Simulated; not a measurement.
# VN: the cost of one run

Computed with an electronic-structure code (DFT LDA+U (U = 7 eV, J = 0.9 eV on V d), plane waves, PAW, unless a step's input says otherwise).

## (1) The structure to begin with

Symmetry: P6_3/mmc, No. 194, hexagonal system. Conventional cell: a = 3.284 Å, b = 3.284 Å, c = 4.577 Å, α = 90.00°, β = 90.00°, γ = 120.00°. V (site symmetry -3m) is surrounded by 6 N at 2.21 Å and 2 V at 2.29 Å. N (site symmetry -6m2) has 6 V at 2.21 Å in its first shell of neighbours.

As a file:

```cif
data_structure
_symmetry_space_group_name_H-M 'P 1'
_symmetry_Int_Tables_number 1
_cell_length_a 3.2840
_cell_length_b 3.2840
_cell_length_c 4.5771
_cell_angle_alpha 90.000
_cell_angle_beta 90.000
_cell_angle_gamma 120.000
_cell_volume 42.75
loop_
_atom_site_label
_atom_site_type_symbol
_atom_site_fract_x
_atom_site_fract_y
_atom_site_fract_z
_atom_site_occupancy
V1 V 0.00000 0.00000 0.00000 1
V2 V 0.00000 0.00000 0.50000 1
N1 N 0.33333 0.66667 0.25000 1
N2 N 0.66667 0.33333 0.75000 1
```

## (2) Ferromagnetic start, free, symmetry kept, no search

The input, input.yaml:

```yaml
crystal:
  lattice:
    - [3.2840248, 0.0, 0.0]
    - [-1.6420124, 2.8440489, 0.0]
    - [0.0, 0.0, 4.57712658]
  atoms:
    - { symbol: V, position: [0.0, 0.0, 0.0], spin: 2.0 }
    - { symbol: V, position: [0.0, 0.0, 0.5], spin: 2.0 }
    - { symbol: "N", position: [0.3333333333, 0.6666666667, 0.25] }
    - { symbol: "N", position: [0.6666666667, 0.3333333333, 0.75] }
basis:
  ecutwfc: 420
  ecutrho_ratio: 4
kpoints:
  mp_grid: { grid: [7, 7, 4] }
hamiltonian:
  xc: lda
  hubbard:
    sites:
      - { site: 0, l: d, u: 7.0, j: 0.9 }
      - { site: 1, l: d, u: 7.0, j: 0.9 }
scf:
  occupations: { method: gaussian, width: 0.05 }
  lower_state_search: "off"
  max_iter: 150
output:
  forces: true
  stress: true
  eigenvalues: true
  populations: true
  hubbard: { sites: [{ site: 0, l: d }, { site: 1, l: d }] }
magnetization:
  spin_polarized: true
```

Command:

```console
dft run input.yaml --threads 2 --pin off --max-ram 3072MiB --backend cpu --events-out ev --progress --plain --runs-dir out
```

Q: Estimate wall time and peak memory on 2 threads of Intel Xeon Platinum 8259CL at 2.50GHz (Skylake/Cascade Lake), shared host.

About 4.1 s, with a peak of 0.41 GiB.
